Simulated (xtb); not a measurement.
**C2H9GeP (Ge(PMe2)H3): GFN2-xTB**

Aim: a geometry optimisation of C2H9GeP (Ge(PMe2)H3). 

The results are computed with xtb 6.7.1.

5 further runs of the same task are left out: 4 that didn't finish, 1 set aside as unsound or not needed.

### 1 The structure to begin with

C2H9GeP: 13 atoms, total charge 0, spin state singlet. As SMILES, `[H][Ge]([H])([H])[P](C)C`. The shape comes from GFN2-xTB, which is rough for such elements, and wasn't checked as a minimum. The run starts from this shape.

Bond lengths: Ge1–P2 2.322 Å, P2–C3 1.855 Å, P2–C4 1.856 Å, C3–H5 1.089 Å, C3–H6 1.089 Å, C3–H7 1.089 Å, C4–H8 1.088 Å, C4–H9 1.089 Å, C4–H10 1.088 Å, Ge1–H11 1.501 Å, Ge1–H12 1.502 Å, Ge1–H13 1.511 Å. Some angles: Ge1–P2–C3 97.5°, Ge1–P2–C4 97.4°, C3–P2–C4 98.2°, P2–Ge1–H11 112.7°, P2–Ge1–H12 112.6°, P2–Ge1–H13 116.1°, P2–C3–H5 112.0°, P2–C3–H6 108.6°, P2–C3–H7 109.0°, P2–C4–H8 111.9°.

### 2 A structure relaxation at GFN2-xTB

The input, coord:

```
$coord
      0.823504850589      1.286525545645     -3.128139243138  ge
      0.853116858962      1.344577932194      1.259332386712  p
      1.886154542250     -1.968546601284      1.752437521672  c
     -2.588565742774      0.873166853145      1.740059815555  c
      0.737522311919     -3.301691690424      0.686008377762  h
      1.747259672090     -2.409495295204      3.758325111178  h
      3.854606657228     -2.149034343447      1.182344944395  h
     -3.295531183257     -0.743437154689      0.683608425583  h
     -2.938032795001      0.577651481776      3.746703295512  h
     -3.586265547531      2.571652693958      1.148688922115  h
      3.433896930102      1.280346141218     -4.239657252382  h
     -0.435355104591      3.572640622172     -4.241962718254  h
     -0.492292552726     -0.934337287799     -4.347749586710  h
$end
```

Run with:

```console
$ xtb coord --gfn2 -o vtight --chrg 0 > xtb.out
```

The log of the run:

```text
* xtb version 6.7.1
[...]
          :  # basis functions                  37          :
[...]
          :  # electrons                        26          :
[...]
          :  Hamiltonian                  GFN2-xTB          :
[...]
          :  net charge                          0          :
          :  unpaired electrons                  0          :
[...]
   *** convergence criteria satisfied after 11 iterations ***
[...]
   *** GEOMETRY OPTIMIZATION CONVERGED AFTER 9 ITERATIONS ***
[...]
   *** convergence criteria satisfied after 3 iterations ***
[...]
         ::                     SUMMARY                     ::
         :::::::::::::::::::::::::::::::::::::::::::::::::::::
         :: total energy             -13.304974989548 Eh    ::
         :: gradient norm              0.000055583648 Eh/a0 ::
         :: HOMO-LUMO gap              5.018877591685 eV    ::
         ::.................................................::
         :: SCC energy               -13.448334244699 Eh    ::
         :: -> isotropic ES            0.001070511027 Eh    ::
         :: -> anisotropic ES          0.002897468160 Eh    ::
         :: -> anisotropic XC          0.008252061342 Eh    ::
         :: -> dispersion             -0.008333046896 Eh    ::
         :: repulsion energy           0.143359255151 Eh    ::
         :: add. restraining           0.000000000000 Eh    ::
         :: total charge               0.000000000000 e     ::
         :::::::::::::::::::::::::::::::::::::::::::::::::::::
[...]
        13        2.0000           -0.3723300             -10.1316 (HOMO)
        14                         -0.1878897              -5.1127 (LUMO)
[...]
     #   Z          covCN         q      C6AA      α(0)
     1  32 ge       3.754     0.098   169.778    23.389
     2  15 p        2.796    -0.071   163.708    23.004
     3   6 c        3.700    -0.102    22.624     6.802
     4   6 c        3.700    -0.102    22.624     6.802
     5   1 h        0.925     0.050     2.314     2.379
     6   1 h        0.926     0.045     2.378     2.412
     7   1 h        0.926     0.048     2.349     2.397
     8   1 h        0.925     0.050     2.314     2.379
     9   1 h        0.926     0.045     2.378     2.411
    10   1 h        0.926     0.048     2.349     2.397
    11   1 h        0.938    -0.038     3.814     3.053
    12   1 h        0.938    -0.038     3.815     3.054
    13   1 h        0.936    -0.033     3.705     3.010
[...]
     #   Z sym  total        # sym  WBO       # sym  WBO       # sym  WBO
 ---------------------------------------------------------------------------
     1  32 ge   3.562 --     2 p    0.938    11 h    0.861    12 h    0.861
                            13 h    0.847
     2  15 p    3.362 --     4 c    1.053     3 c    1.053     1 ge   0.938
     3   6 c    3.995 --     2 p    1.053     7 h    0.970     6 h    0.969
                             5 h    0.964
     4   6 c    3.995 --     2 p    1.053    10 h    0.970     9 h    0.969
                             8 h    0.964
     5   1 h    0.997 --     3 c    0.964
     6   1 h    0.996 --     3 c    0.969
     7   1 h    0.998 --     3 c    0.970
     8   1 h    0.997 --     4 c    0.964
     9   1 h    0.996 --     4 c    0.969
    10   1 h    0.998 --     4 c    0.970
[...]
molecular dipole:
                 x           y           z       tot (Debye)
 q only:       -0.177      -0.279       0.237
   full:       -0.378      -0.595       0.372       2.027
molecular quadrupole (traceless):
[...]
          | TOTAL ENERGY              -13.304974989548 Eh   |
          | GRADIENT NORM               0.000055583648 Eh/α |
          | HOMO-LUMO GAP               5.018877591685 eV   |
           -------------------------------------------------
[...]
```

Standard error:

```text
normal termination of xtb
```

Run time: 0.11 s. Hardware: 1 thread of Intel Xeon at 2.70GHz, shared host.

The path in brief:

```tsv
step	energy from the first frame kept (eV)
0	0.0000
1	0.0000
2	-0.0001
3	-0.0001
4	-0.0001
5	-0.0001
6	-0.0001
7	-0.0002
8	-0.0002
```

After the run. Bond lengths: Ge1–P2 2.321 Å, P2–C3 1.855 Å, P2–C4 1.855 Å, C3–H5 1.089 Å, C3–H6 1.089 Å, C3–H7 1.088 Å, C4–H8 1.089 Å, C4–H9 1.089 Å, C4–H10 1.088 Å, Ge1–H11 1.501 Å, Ge1–H12 1.501 Å, Ge1–H13 1.510 Å. Some angles: Ge1–P2–C3 97.5°, Ge1–P2–C4 97.5°, C3–P2–C4 98.4°, P2–Ge1–H11 112.6°, P2–Ge1–H12 112.6°, P2–Ge1–H13 116.3°, P2–C3–H5 112.0°, P2–C3–H6 108.7°, P2–C3–H7 109.0°, P2–C4–H8 112.0°.

### 3 Summary of results

At GFN2-xTB:

```
                      quantity          value
       total energy at the end   -13.30497 Eh
                 dipole moment         2.03 D
                   HOMO energy      -10.13 eV
                   LUMO energy       -5.11 eV
                 HOMO–LUMO gap        5.02 eV
             dispersion energy  -21.88 kJ/mol
mean polarisability (D4 model)     83.5 bohr³
```

**Reading.** At the final geometry: Bond lengths: Ge1–P2 2.321 Å, P2–C3 1.855 Å, P2–C4 1.855 Å, C3–H5 1.089 Å, C3–H6 1.089 Å, C3–H7 1.088 Å, C4–H8 1.089 Å, C4–H9 1.089 Å, C4–H10 1.088 Å, Ge1–H11 1.501 Å, Ge1–H12 1.501 Å, Ge1–H13 1.510 Å. Some angles: Ge1–P2–C3 97.5°, Ge1–P2–C4 97.5°, C3–P2–C4 98.4°, P2–Ge1–H11 112.6°, P2–Ge1–H12 112.6°, P2–Ge1–H13 116.3°, P2–C3–H5 112.0°, P2–C3–H6 108.7°, P2–C3–H7 109.0°, P2–C4–H8 112.0°. The optimisation took 9 steps and changed the energy by -0.000 eV.
